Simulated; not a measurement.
# Pa: a line through an energy map

Aim: follow the energy of Pa (I4/mmm, No. 139; 1 atom in the cell) along one coordinate, volume per atom, with the other held at c/a of the conventional cell = 0.838.

Method: DFT PBE, scalar-relativistic, plane waves, PAW.

73 further runs of the same task are left out: 73 set aside as unsound or not needed.

**1. Starting point**

It takes space group I4/mmm (No. 139, tetragonal). Conventional cell: a = 3.935 Å, b = 3.935 Å, c = 3.193 Å, α = 90.00°, β = 90.00°, γ = 90.00°. Pa (site symmetry 4/mmm) has 10 Pa at 3.19 to 3.21 Å as nearest neighbours.

Structure file:

```cif
data_structure
_symmetry_space_group_name_H-M 'I4/mmm'
_symmetry_Int_Tables_number 139
_cell_length_a 3.9346
_cell_length_b 3.9346
_cell_length_c 3.1926
_cell_angle_alpha 90.000
_cell_angle_beta 90.000
_cell_angle_gamma 90.000
_cell_volume 49.43
loop_
_atom_site_label
_atom_site_type_symbol
_atom_site_symmetry_multiplicity
_atom_site_Wyckoff_symbol
_atom_site_fract_x
_atom_site_fract_y
_atom_site_fract_z
_atom_site_occupancy
Pa1 Pa 2 a 0.00000 0.00000 0.00000 1
```

It is the result of an earlier relaxation at this level (volume 24.71 Å³/atom; gap on the mesh: none (metal)).

**2. What is varied**

The energy is mapped over volume and the cell's shape.

- volume per atom: 11 values from 23.71 to 28.70 Å³
- c/a of the conventional cell: 11 values from 0.749 to 0.879

Nothing else is relaxed (symmetry fixes all fractional coordinates). Energies count from the relaxed crystal. Points are written as (first, second).

**3. Grid point (23.71 Å³, 0.838)**

The input, input.yaml:

```yaml
crystal:
  lattice:
    - [-1.9198807785, 1.9198807785, 1.6084761162]
    - [1.9198807785, -1.9198807785, 1.6084761162]
    - [1.9198807785, 1.9198807785, -1.6084761162]
  atoms:
    - { symbol: Pa, position: [0.0, 0.0, 0.0] }
basis:
  ecutwfc: 420
kpoints:
  mp_grid: { grid: [20, 20, 20] }
hamiltonian:
  xc: pbe
scf:
  occupations: { method: gaussian, width: 0.15 }
output:
  forces: true
  stress: true
  eigenvalues: true
```

On the command line:

```bash
dft run input.yaml --threads 2 --pin off --max-ram 5120MiB --backend cpu --events-out ev --progress --plain --runs-dir out
```

The program printed, cut to the lines that bear on the results:

```text
Warning: RAYON_NUM_THREADS=2 ignored (pool sized by the plan → 2); use --threads N
band count auto-derived: 16 (N_el = 13.0; filled up to band 7; 11 by the electrons, moments and atoms)
[...]
Pseudopotentials: kind: paw
Pseudopotential: Pa, paw, valence charge 13, recommended cutoff 420 eV (normal), Pa.paw
Functional definition: PBE
[...]
Crystal: 1 atoms, lattice volume = 23.715 Å³
Basis set: ecut = 420 eV, 473 PW (Γ), exchange–correlation on 48×48×48 points (8 copies of the dense FFT grid, shifted against one another)
Bands: 16, of which v1, the nominal top of the filled ones, is band 7 counted from 1 (6 counted from 0)
Symmetry: 16 space group operations
Space group: I4/mmm (ITA 139), of the structure as read, at distance tolerance 2.9e-5 Å
k-points: 641 of 8000
[...]
SCF iter   1: F=—  HF=-13647.797437 eV  |F-HF|=—  |Δ(HF+E_count)|=         —  Δρ=1.16e-2  dr2=1.29e-2  ethr=1.77e-3  ⟨swp⟩=5.4  Hψ=57309  notcnv=0
[...]
SCF iter   6: F=-13647.801925 eV  HF=-13647.801925 eV  |F-HF|=3.95e-10  |Δ(HF+E_count)|=   2.27e-9  Δρ=2.52e-6  dr2=6.47e-10  ethr=6.51e-10  ⟨swp⟩=6.4  Hψ=41937  notcnv=0
[...]
SCF converged after 6 iterations
Free energy (F): -13647.801925 eV
[...]
E sigma→0 (E₀):  -13647.788692 eV
Entropy (-TS):   -0.026465 eV (-26.465 meV/atom)
Fermi energy:    21.191149 eV
[...]
--- Forces (eV/Å), atoms counted from 1 ---
  atom   1  Pa    -0.00000000     0.00000000    -0.00000000
[...]
--- Stress (GPa, compression-positive) ---
        6.384724      -0.000000      -0.000000
       -0.000000       6.384724       0.000000
        0.000000       0.000000       0.813842
  P = ⅓ Tr σ = 4.5278 GPa (45.278 kbar)
--- Band table (eV; the first three rows and the last of 641) ---
  k-point 0: bands = ["-20.7044", "4.8964", "4.8964", "5.3316", "16.6566", "20.7565", "20.7565", "21.1413", "21.7062", "23.2384", "23.2384", "24.1729", "24.2562", "24.3151", "24.3151", "24.3165"]
[...]
```

Wall time 4.9 s (2 threads of Arm Neoverse V2, shared host); peak memory 0.5 GiB.

On the map this point reads 23 meV/atom.

**4. Variant: occupations.method fermi_dirac, occupations.width 0.01**

input.yaml, as its differences from that of step 3:

```diff
@@ -14,6 +14,6 @@
 scf:
-  occupations: { method: gaussian, width: 0.15 }
+  occupations: { method: fermi_dirac, width: 0.01 }
 output:
   forces: true
+  eigenvalues: true
   stress: true
-  eigenvalues: true
```

On the command line:

```bash
dft run input.yaml --threads 2 --pin off --max-ram 5120MiB --backend cpu --events-out ev --progress --plain --runs-dir out
```

The program printed, cut to the lines that bear on the results:

```text
Warning: RAYON_NUM_THREADS=2 ignored (pool sized by the plan → 2); use --threads N
band count auto-derived: 16 (N_el = 13.0; filled up to band 7; 11 by the electrons, moments and atoms)
[...]
[... 3 set-up lines as earlier in the session ...]
[...]
Crystal: 1 atoms, lattice volume = 23.715 Å³
Basis set: ecut = 420 eV, 473 PW (Γ), exchange–correlation on 48×48×48 points (8 copies of the dense FFT grid, shifted against one another)
Bands: 16, of which v1, the nominal top of the filled ones, is band 7 counted from 1 (6 counted from 0)
[... 2 set-up lines as earlier in the session ...]
k-points: 641 of 8000
[...]
SCF iter   1: F=—  HF=-13647.784356 eV  |F-HF|=—  |Δ(HF+E_count)|=         —  Δρ=1.19e-2  dr2=1.44e-2  ethr=1.77e-3  ⟨swp⟩=6.0  Hψ=50787  notcnv=0  defer=1
[...]
SCF iter   6: F=-13647.789383 eV  HF=-13647.789383 eV  |F-HF|=5.55e-10  |Δ(HF+E_count)|=   1.73e-8  Δρ=2.13e-6  dr2=2.54e-10  ethr=5.45e-10  ⟨swp⟩=6.0  Hψ=40021  notcnv=0
[...]
SCF converged after 6 iterations
Free energy (F): -13647.789383 eV
[...]
E sigma→0 (E₀):  -13647.789060 eV
Entropy (-TS):   -0.000644 eV (-0.644 meV/atom)
Fermi energy:    21.189463 eV
[...]
--- Forces (eV/Å), atoms counted from 1 ---
  atom   1  Pa     0.00000000     0.00000000    -0.00000000
[...]
--- Stress (GPa, compression-positive) ---
        6.325990      -0.000000      -0.000000
       -0.000000       6.325990       0.000000
       -0.000000      -0.000000       0.970597
  P = ⅓ Tr σ = 4.5409 GPa (45.409 kbar)
--- Band table (eV; the first three rows and the last of 641) ---
  k-point 0: bands = ["-20.7108", "4.8897", "4.8897", "5.3312", "16.6562", "20.7521", "20.7521", "21.1395", "21.6992", "23.2279", "23.2279", "24.1679", "24.2596", "24.3076", "24.3144", "24.3144"]
[...]
```

Wall time 4.9 s (2 threads of Arm Neoverse V2, shared host); peak memory 0.49 GiB.

| run | ending | energy change | pressure (GPa) | gap (eV) | force (eV/Å) | cycles | time |
| --- | --- | --- | --- | --- | --- | --- | --- |
| step 3 | converged | 0 | 4.5 | 0.00 | 0.00 | 6 | 4.9 s |
| variant | converged | -0.4 meV/atom (σ→0) | 4.5 | 0.00 | 0.00 | 6 | 4.9 s |

Changing the smearing leaves the energy as it was (-0.4 meV/atom).

**5. Grid point (24.21 Å³, 0.838)**

The input, input.yaml:

```yaml
crystal:
  lattice:
    - [-1.9332531667, 1.9332531667, 1.6196795031]
    - [1.9332531667, -1.9332531667, 1.6196795031]
    - [1.9332531667, 1.9332531667, -1.6196795031]
  atoms:
    - { symbol: Pa, position: [0.0, 0.0, 0.0] }
basis:
  ecutwfc: 420
kpoints:
  mp_grid: { grid: [20, 20, 20] }
hamiltonian:
  xc: pbe
scf:
  occupations: { method: gaussian, width: 0.15 }
output:
  forces: true
  stress: true
  eigenvalues: true
```

On the command line:

```bash
dft run input.yaml --threads 2 --pin off --max-ram 5120MiB --backend cpu --events-out ev --progress --plain --runs-dir out
```

The program printed, cut to the lines that bear on the results:

```text
[...]
SCF converged after 6 iterations
Free energy (F): -13647.812405 eV
[...]
E sigma→0 (E₀):  -13647.799050 eV
Entropy (-TS):   -0.026709 eV (-26.709 meV/atom)
Fermi energy:    20.729959 eV
[...]
--- Forces (eV/Å), atoms counted from 1 ---
  atom   1  Pa     0.00000000     0.00000000     0.00000000
[...]
--- Stress (GPa, compression-positive) ---
        4.020627       0.000000      -0.000000
        0.000000       4.020627      -0.000000
        0.000000      -0.000000      -1.321756
  P = ⅓ Tr σ = 2.2398 GPa (22.398 kbar)
--- Band table (eV; the first three rows and the last of 641) ---
  k-point 0: bands = ["-21.1633", "4.3283", "4.3283", "4.7451", "16.1517", "20.3292", "20.3292", "20.6982", "21.2444", "22.7087", "22.7087", "23.6152", "23.7501", "23.7604", "23.8039", "23.8039"]
[...]
```

It took 4.8 s on 2 threads of Arm Neoverse V2, shared host; peak memory 0.5 GiB.

That is 12 meV/atom from the zero.

**6. The run at (24.71 Å³, 0.838)**

The input, input.yaml:

```yaml
crystal:
  lattice:
    - [-1.9464351177, 1.9464351177, 1.6307233416]
    - [1.9464351177, -1.9464351177, 1.6307233416]
    - [1.9464351177, 1.9464351177, -1.6307233416]
  atoms:
    - { symbol: Pa, position: [0.0, 0.0, 0.0] }
basis:
  ecutwfc: 420
kpoints:
  mp_grid: { grid: [20, 20, 20] }
hamiltonian:
  xc: pbe
scf:
  occupations: { method: gaussian, width: 0.15 }
output:
  forces: true
  stress: true
  eigenvalues: true
```

On the command line:

```bash
dft run input.yaml --threads 2 --pin off --max-ram 5120MiB --backend cpu --events-out ev --progress --plain --runs-dir out
```

The program printed, cut to the lines that bear on the results:

```text
Warning: RAYON_NUM_THREADS=2 ignored (pool sized by the plan → 2); use --threads N
band count auto-derived: 16 (N_el = 13.0; filled up to band 7; 11 by the electrons, moments and atoms)
[...]
[... 3 set-up lines as earlier in the session ...]
[...]
Crystal: 1 atoms, lattice volume = 24.713 Å³
Basis set: ecut = 420 eV, 497 PW (Γ), exchange–correlation on 48×48×48 points (8 copies of the dense FFT grid, shifted against one another)
Bands: 16, of which v1, the nominal top of the filled ones, is band 7 counted from 1 (6 counted from 0)
[... 2 set-up lines as earlier in the session ...]
k-points: 641 of 8000
[...]
SCF iter   1: F=—  HF=-13647.809959 eV  |F-HF|=—  |Δ(HF+E_count)|=         —  Δρ=1.07e-2  dr2=8.26e-3  ethr=1.77e-3  ⟨swp⟩=5.5  Hψ=56838  notcnv=0
[...]
SCF iter   6: F=-13647.816107 eV  HF=-13647.816107 eV  |F-HF|=1.91e-10  |Δ(HF+E_count)|=   8.75e-9  Δρ=2.17e-6  dr2=5.03e-10  ethr=5.89e-10  ⟨swp⟩=5.5  Hψ=40494  notcnv=0
[...]
SCF converged after 6 iterations
Free energy (F): -13647.816107 eV
[...]
E sigma→0 (E₀):  -13647.802569 eV
Entropy (-TS):   -0.027076 eV (-27.076 meV/atom)
Fermi energy:    20.285969 eV
[...]
--- Forces (eV/Å), atoms counted from 1 ---
  atom   1  Pa     0.00000000    -0.00000000    -0.00000000
[...]
--- Stress (GPa, compression-positive) ---
        1.886983       0.000000       0.000000
        0.000000       1.886983      -0.000000
        0.000000      -0.000000      -3.252140
  P = ⅓ Tr σ = 0.1739 GPa (1.739 kbar)
--- Band table (eV; the first three rows and the last of 641) ---
  k-point 0: bands = ["-21.6078", "3.7826", "3.7826", "4.1825", "15.6709", "19.9165", "19.9165", "20.2721", "20.7988", "22.1996", "22.1996", "23.0795", "23.2060", "23.2832", "23.3124", "23.3124"]
[...]
```

Run time: 4.9 s. Hardware: 2 threads of Arm Neoverse V2, shared host; peak memory 0.5 GiB.

Energy on the map's scale: 9 meV/atom.

**7. The run at (25.21 Å³, 0.838)**

The input, input.yaml:

```yaml
crystal:
  lattice:
    - [-1.9594307006, 1.9594307006, 1.641611041]
    - [1.9594307006, -1.9594307006, 1.641611041]
    - [1.9594307006, 1.9594307006, -1.641611041]
  atoms:
    - { symbol: Pa, position: [0.0, 0.0, 0.0] }
basis:
  ecutwfc: 420
kpoints:
  mp_grid: { grid: [20, 20, 20] }
hamiltonian:
  xc: pbe
scf:
  occupations: { method: gaussian, width: 0.15 }
output:
  forces: true
  stress: true
  eigenvalues: true
  write_density: true
  write_potential: true
  elf: true
  volumetric_format: npy
```

On the command line:

```bash
dft run input.yaml --threads 2 --pin off --max-ram 5120MiB --backend cpu --events-out ev --progress --plain --runs-dir out
```

The program printed:

```text
[... 29 lines left out ...]
SCF 1 converged in 6 iterations: F = -13647.813701 eV  dr2 = 2.91e-9
SCF converged after 6 iterations
Free energy (F): -13647.813701 eV
Harris-Foulkes:  -13647.813701 eV  (|F-HF|=8.49e-10)
Internal energy: -13647.786180 eV  (E = F + TS)
E sigma→0 (E₀):  -13647.799941 eV
Entropy (-TS):   -0.027521 eV (-27.521 meV/atom)
Fermi energy:    19.858192 eV
--- Per-component energies (eV) ---
  E_band       = 59.474077
  E_kinetic    = 251.119893
  E_local      = -289.417626  (includes V_loc(G=0)·N_el)
  E_nonlocal   = 189.997680
  E_hartree    = 94.196111
  E_xc         = -236.302142
  E_vxc        = -180.118084  (∫ρ·V_xc dr)
  E_paw        = -12460.216175  (= ΣΔE_a)
  E_vpaw       = -100.499864  (= ΣTr[D̂ρ^β])
  E_aug_tail   = 0.000004  (compensation charges beyond the density's cutoff)
  E_ewald      = -1197.163924
  E_smearing   = -0.027521  (= −TS)
  E_closure    = 0.000000  (closes the sum)
  Σ components = -13647.813701   (vs F -13647.813701, Δ=0.00e0)
--- Forces (eV/Å), atoms counted from 1 ---
  atom   1  Pa    -0.00000000     0.00000000     0.00000000
  max |Σ_I F_I| component: 5.24e-32 eV/Å
--- Stress (GPa, compression-positive) ---
       -0.038524       0.000000      -0.000000
        0.000000      -0.038524       0.000000
       -0.000000      -0.000000      -4.993881
  P = ⅓ Tr σ = -1.6903 GPa (-16.903 kbar)
--- Band table (eV; the first three rows and the last of 641) ---
  k-point 0: bands = ["-22.0384", "3.2582", "3.2582", "3.6424", "15.2128", "19.5177", "19.5177", "19.8621", "20.3689", "21.7097", "21.7097", "22.5646", "22.6832", "22.8237", "22.8395", "22.8395"]
  k-point 1: bands = ["-22.0290", "3.1368", "3.2634", "3.6203", "15.3610", "19.4035", "19.5144", "20.0025", "20.3755", "21.7045", "21.7120", "22.2545", "22.6092", "22.8112", "22.8360", "23.3369"]
  k-point 2: bands = ["-22.0015", "2.8003", "3.2786", "3.5568", "15.7573", "19.2527", "19.5052", "20.2378", "20.3951", "21.6924", "21.7416", "21.8912", "22.6064", "22.7298", "22.8670", "24.0388"]
  k-point 640: bands = ["-21.2913", "0.5310", "0.5310", "1.9230", "15.9186", "16.5356", "20.3164", "20.9497", "20.9497", "21.1857", "22.0994", "22.0994", "22.2161", "29.7300", "29.7300", "30.5423"]
```

Wall time 6.4 s (2 threads of Arm Neoverse V2, shared host); peak memory 0.51 GiB.

Axes a, b and c in the maps are those of this run's conventional cell (a, b, c = 3.919, 3.919, 3.283 Å).

Density in a lattice plane of the grid's cell (edges 3.92 and 3.28 Å, at 0.000 of the third edge), which holds Pa.

Ten even steps from '0' (0.15 e/Å³) to '9' (2.19 e/Å³):
```
998875310000000001357889
888864210000000001246888
887653110000000001135678
655432100000000000123455
332211000000000000011223
111100000000000000000111
000000000000000000000000
000000000000000000000000
000000000000000000000000
111100000000000000000111
332211000000000000011223
655432100000000000123455
887653110000000001135678
888864210000000001246888
998875310000000001357889
999876320000000002367899
```
Columns run along the first of these edges and rows up along the second, over one cell in 24 and 16 even steps from the bottom left corner. Atoms in the plane (fractional): Pa at (0.00, 0.00).

ELF in the same plane.

Values, 10 rows by 12 columns:
```
0.08 0.37 0.68 0.58 0.27 0.26 0.34 0.26 0.27 0.58 0.68 0.37
0.55 0.70 0.70 0.43 0.23 0.27 0.34 0.27 0.23 0.43 0.70 0.70
0.53 0.56 0.49 0.32 0.28 0.32 0.34 0.32 0.28 0.32 0.49 0.56
0.22 0.26 0.32 0.38 0.40 0.37 0.34 0.37 0.40 0.38 0.32 0.26
0.15 0.21 0.34 0.47 0.47 0.39 0.35 0.39 0.47 0.47 0.34 0.21
0.22 0.26 0.32 0.38 0.40 0.37 0.34 0.37 0.40 0.38 0.32 0.26
0.53 0.56 0.49 0.32 0.28 0.32 0.34 0.32 0.28 0.32 0.49 0.56
0.55 0.70 0.70 0.43 0.23 0.27 0.34 0.27 0.23 0.43 0.70 0.70
0.08 0.37 0.68 0.58 0.27 0.26 0.34 0.26 0.27 0.58 0.68 0.37
0.02 0.12 0.61 0.64 0.30 0.26 0.35 0.26 0.30 0.64 0.61 0.12
```
Columns run along the first of these edges and rows up along the second, over one cell in 12 and 10 even steps from the bottom left corner. Atoms in the plane (fractional): Pa at (0.00, 0.00).

Both are smooth fields of the valence electrons: close to the nuclei they are not physical.

The highest ELF values outside the cores: 0.48 between the atoms, 2.0 Å from Pa.

Energy on the map's scale: 11 meV/atom.

**8. The run at (25.71 Å³, 0.838)**

The input, input.yaml:

```yaml
crystal:
  lattice:
    - [-1.9722739706, 1.9722739706, 1.6523711326]
    - [1.9722739706, -1.9722739706, 1.6523711326]
    - [1.9722739706, 1.9722739706, -1.6523711326]
  atoms:
    - { symbol: Pa, position: [0.0, 0.0, 0.0] }
basis:
  ecutwfc: 420
kpoints:
  mp_grid: { grid: [20, 20, 20] }
hamiltonian:
  xc: pbe
scf:
  occupations: { method: gaussian, width: 0.15 }
output:
  forces: true
  stress: true
  eigenvalues: true
```

On the command line:

```bash
dft run input.yaml --threads 2 --pin off --max-ram 5120MiB --backend cpu --events-out ev --progress --plain --runs-dir out
```

The program printed, cut to the lines that bear on the results:

```text
Warning: RAYON_NUM_THREADS=2 ignored (pool sized by the plan → 2); use --threads N
band count auto-derived: 16 (N_el = 13.0; filled up to band 7; 11 by the electrons, moments and atoms)
[...]
[... 3 set-up lines as earlier in the session ...]
[...]
Crystal: 1 atoms, lattice volume = 25.710 Å³
Basis set: ecut = 420 eV, 529 PW (Γ), exchange–correlation on 48×48×48 points (8 copies of the dense FFT grid, shifted against one another)
Bands: 16, of which v1, the nominal top of the filled ones, is band 7 counted from 1 (6 counted from 0)
[... 1 set-up line as earlier in the session ...]
Space group: I4/mmm (ITA 139), of the structure as read, at distance tolerance 3.0e-5 Å
k-points: 641 of 8000
[...]
SCF iter   1: F=—  HF=-13647.798762 eV  |F-HF|=—  |Δ(HF+E_count)|=         —  Δρ=1.04e-2  dr2=6.64e-3  ethr=1.77e-3  ⟨swp⟩=5.5  Hψ=56519  notcnv=0
[...]
SCF iter   6: F=-13647.805767 eV  HF=-13647.805767 eV  |F-HF|=1.19e-8  |Δ(HF+E_count)|=   1.06e-7  Δρ=8.20e-6  dr2=1.63e-8  ethr=7.69e-10  ⟨swp⟩=7.6  Hψ=36637  notcnv=0
[...]
SCF converged after 6 iterations
Free energy (F): -13647.805767 eV
[...]
E sigma→0 (E₀):  -13647.791765 eV
Entropy (-TS):   -0.028004 eV (-28.004 meV/atom)
Fermi energy:    19.444840 eV
[...]
--- Forces (eV/Å), atoms counted from 1 ---
  atom   1  Pa     0.00000000     0.00000000     0.00000000
[...]
--- Stress (GPa, compression-positive) ---
       -1.780684       0.000000       0.000000
        0.000000      -1.780684      -0.000000
        0.000000      -0.000000      -6.568855
  P = ⅓ Tr σ = -3.3767 GPa (-33.767 kbar)
--- Band table (eV; the first three rows and the last of 641) ---
  k-point 0: bands = ["-22.4566", "2.7527", "2.7527", "3.1226", "14.7749", "19.1316", "19.1316", "19.4664", "19.9529", "21.2372", "21.2372", "22.0683", "22.1795", "22.3799", "22.3831", "22.3831"]
[...]
```

Run time: 4.7 s. Hardware: 2 threads of Arm Neoverse V2, shared host; peak memory 0.51 GiB.

That is 19 meV/atom from the zero.

**9. The run at (26.21 Å³, 0.838)**

The input, input.yaml:

```yaml
crystal:
  lattice:
    - [-1.9849521159, 1.9849521159, 1.6629928827]
    - [1.9849521159, -1.9849521159, 1.6629928827]
    - [1.9849521159, 1.9849521159, -1.6629928827]
  atoms:
    - { symbol: Pa, position: [0.0, 0.0, 0.0] }
basis:
  ecutwfc: 420
kpoints:
  mp_grid: { grid: [20, 20, 20] }
hamiltonian:
  xc: pbe
scf:
  occupations: { method: gaussian, width: 0.15 }
output:
  forces: true
  stress: true
  eigenvalues: true
```

On the command line:

```bash
dft run input.yaml --threads 2 --pin off --max-ram 5120MiB --backend cpu --events-out ev --progress --plain --runs-dir out
```

The program printed, cut to the lines that bear on the results:

```text
Warning: RAYON_NUM_THREADS=2 ignored (pool sized by the plan → 2); use --threads N
band count auto-derived: 16 (N_el = 13.0; filled up to band 7; 11 by the electrons, moments and atoms)
[...]
[... 3 set-up lines as earlier in the session ...]
[...]
Crystal: 1 atoms, lattice volume = 26.209 Å³
Basis set: ecut = 420 eV, 529 PW (Γ), exchange–correlation on 48×48×48 points (8 copies of the dense FFT grid, shifted against one another)
Bands: 16, of which v1, the nominal top of the filled ones, is band 7 counted from 1 (6 counted from 0)
[... 2 set-up lines as earlier in the session ...]
k-points: 641 of 8000
[...]
SCF iter   1: F=—  HF=-13647.785533 eV  |F-HF|=—  |Δ(HF+E_count)|=         —  Δρ=1.03e-2  dr2=6.40e-3  ethr=1.77e-3  ⟨swp⟩=5.6  Hψ=56173  notcnv=0
[...]
SCF iter   6: F=-13647.792837 eV  HF=-13647.792837 eV  |F-HF|=7.59e-10  |Δ(HF+E_count)|=   1.17e-7  Δρ=2.59e-6  dr2=1.61e-9  ethr=7.69e-10  ⟨swp⟩=6.5  Hψ=41394  notcnv=0
[...]
SCF converged after 6 iterations
Free energy (F): -13647.792837 eV
[...]
E sigma→0 (E₀):  -13647.778587 eV
Entropy (-TS):   -0.028498 eV (-28.498 meV/atom)
Fermi energy:    19.045777 eV
[...]
--- Forces (eV/Å), atoms counted from 1 ---
  atom   1  Pa     0.00000000     0.00000000    -0.00000000
[...]
--- Stress (GPa, compression-positive) ---
       -3.354525       0.000000       0.000000
        0.000000      -3.354525      -0.000000
        0.000000      -0.000000      -7.992568
  P = ⅓ Tr σ = -4.9005 GPa (-49.005 kbar)
--- Band table (eV; the first three rows and the last of 641) ---
  k-point 0: bands = ["-22.8623", "2.2659", "2.2659", "2.6223", "14.3565", "18.7580", "18.7580", "19.0849", "19.5507", "20.7816", "20.7816", "21.5901", "21.6943", "21.9431", "21.9431", "21.9515"]
[...]
```

Run time: 4.9 s. Hardware: 2 threads of Arm Neoverse V2, shared host; peak memory 0.51 GiB.

That is 32 meV/atom from the zero.

(Continued in part 2 of 2.)
